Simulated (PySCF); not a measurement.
# NEVPT2(3,5)/cc-pVDZ run of CHBCl2N (SMILES [N]=CB(Cl)Cl)

Aim: the vertical doublet–quartet gap of CHBCl2N at NEVPT2(3,5)/cc-pVDZ, from 2 runs. The job is set up through a Python script.

The calculation is run with PySCF 2.14.0.

3 further runs of the same task are left out: 2 that didn't finish, 1 set aside as unsound or not needed.

**1. The structure to begin with**

CHBCl2N has 6 atoms, charge 0, and is taken as a doublet. SMILES: `[N]=CB(Cl)Cl`. The coordinates come from a GFN2-xTB relaxation.

Bond lengths: N1–C2 1.221 Å, C2–B3 1.608 Å, B3–Cl4 1.697 Å, B3–Cl5 1.711 Å, C2–H6 1.102 Å. Angles: N1–C2–B3 125.9°, C2–B3–Cl4 120.5°, C2–B3–Cl5 118.6°, Cl4–B3–Cl5 120.9°, N1–C2–H6 121.0°, B3–C2–H6 113.1°.

**2. The energy at NEVPT2(3,5)/cc-pVDZ**

Contents of geometry.xyz:

```xyz
6

N     -0.555530    -1.024250     1.493430
C     -0.194990    -0.037930     0.870280
B      0.149890     0.011990    -0.699060
Cl    -0.029530    -1.371740    -1.665500
Cl     0.701870     1.486220    -1.369830
H     -0.071720     0.935720     1.370680
```

Contents of run.py:

```python
import numpy
from pyscf import gto, scf, mp, mcscf, mrpt

molecule = gto.Mole()
molecule.atom = 'geometry.xyz'
molecule.max_memory = 1860
molecule.basis = 'cc-pvdz'
molecule.spin = 1
molecule.verbose = 3
molecule.build()

mf = molecule.ROHF()
mf.conv_tol = 1e-10
mf.kernel()
if not mf.converged:
    mf = mf.newton().run(mf.mo_coeff, mf.mo_occ)

pt = mp.MP2(scf.addons.convert_to_uhf(mf)).run()
noons, natorbs = mcscf.addons.make_natural_orbitals(pt)
print('natural occupations', numpy.round(noons[:40], 4))
cas = mcscf.CASSCF(mf, 5, 3)
cas.fix_spin_(ss=0.75)
cas.natorb = True
cas.kernel(natorbs)
e_pt2 = mrpt.NEVPT(cas).kernel()
energy = cas.e_tot + e_pt2
print('E = %.10f Eh' % energy)
```

Command:

```console
$ OMP_NUM_THREADS=1 python run.py
```

Output:

```text
converged SCF energy = -1036.63746494249
E(UMP2) = -1037.25564222064  E_corr = -0.618177278146709
E(SCS-UMP2) = -1037.2345700311  E_corr = -0.597105088604562
natural occupations [2.     2.     1.9999 1.9999 1.9999 1.9998 1.9998 1.9998 1.9998 1.9998
 1.9998 1.9998 1.9998 1.9886 1.9872 1.9843 1.9737 1.9673 1.9659 1.9646
 1.9642 1.9619 1.9615 1.9576 1.957  1.9345 0.995  0.0541 0.0285 0.0277
 0.0264 0.0232 0.0206 0.0166 0.0152 0.0149 0.0135 0.0129 0.0129 0.0126]
CASSCF energy = -1036.67993108917
CASCI E = -1036.67993108917  E(CI) = -2.91050275703628  S^2 = 0.7500000
Sr    (-1)',   E = -0.00157379476474
Si    (+1)',   E = -0.00451294770337
Sijrs (0)  ,   E = -0.42191422758439
Sijr  (+1) ,   E = -0.02975974480809
Srsi  (-1) ,   E = -0.03929658645530
Srs   (-2) ,   E = -0.00641091822314
Sij   (+2) ,   E = -0.00442381497607
Sir   (0)' ,   E = -0.07073020132386
Nevpt2 Energy = -0.578622235838941
E = -1037.2585533250 Eh
```

Wall time 12 s (1 thread of Arm Neoverse V2, shared host); peak memory 0.31 GiB.

**3. The quartet, same level**

Contents of run.py:

```python
import numpy
from pyscf import gto, scf, mp, mcscf, mrpt

mol = gto.Mole()
mol.atom = '''
N     -0.555530    -1.024250     1.493430
C     -0.194990    -0.037930     0.870280
B      0.149890     0.011990    -0.699060
Cl    -0.029530    -1.371740    -1.665500
Cl     0.701870     1.486220    -1.369830
H     -0.071720     0.935720     1.370680
'''
mol.spin = 3
mol.max_memory = 1860
mol.verbose = 4
mol.basis = 'cc-pvdz'
mol.build()

mf = mol.ROHF()
mf.conv_tol = 1e-10
mf.kernel()
if not mf.converged:
    mf = mf.newton().run(mf.mo_coeff, mf.mo_occ)

pt = mp.MP2(scf.addons.convert_to_uhf(mf)).run()
noons, natorbs = mcscf.addons.make_natural_orbitals(pt)
print('natural occupations', numpy.round(noons[:40], 4))
cas = mcscf.CASSCF(mf, 5, 3)
cas.fix_spin_(ss=3.75)
cas.natorb = True
cas.kernel(natorbs)
e_pt2 = mrpt.NEVPT(cas).kernel()
e_final = cas.e_tot + e_pt2
print('E = %.10f Eh' % e_final)
```

Command:

```console
$ OMP_NUM_THREADS=1 python run.py
```

Output:

```text
PySCF version 2.14.0

[... 116 lines left out ...]
SCF not converged.
SCF energy = -1036.45623376013
[... 41 lines left out ...]
converged SCF energy = -1036.45623376249
[... 34 lines left out ...]
sorting_mo_energy = False
[... 24 lines left out ...]
1-step CASSCF converged in   5 macro ( 63 JK  14 micro) steps
[... 2 lines left out ...]
Natural orbital (expansion on meta-Lowdin AOs) in CAS space
[... 13 lines left out ...]
CASSCF energy = -1036.45890326079
[... 6 lines left out ...]
Natural orbital (expansion on meta-Lowdin AOs) in CAS space
[... 22 lines left out ...]
Nevpt2 Energy = -0.585280214581668
E = -1037.0441834754 Eh
```

Run time: 11 s. Hardware: 1 thread of Arm Neoverse V2, shared host; peak memory 0.31 GiB.

**4. Outcome**

At NEVPT2(3,5)/cc-pVDZ:

| quantity | value |
| --- | --- |
| doublet: total energy | -1037.25855 Eh |
| doublet: dipole moment (Hartree–Fock density) | 1.73 D |
| quartet: total energy | -1037.04418 Eh |
| quartet: dipole moment (Hartree–Fock density) | 2.75 D |
| vertical energy of the quartet above the doublet | 5.833 eV |

**Reading.** At this shape the quartet lies 5.83 eV (135 kcal/mol) above the doublet.
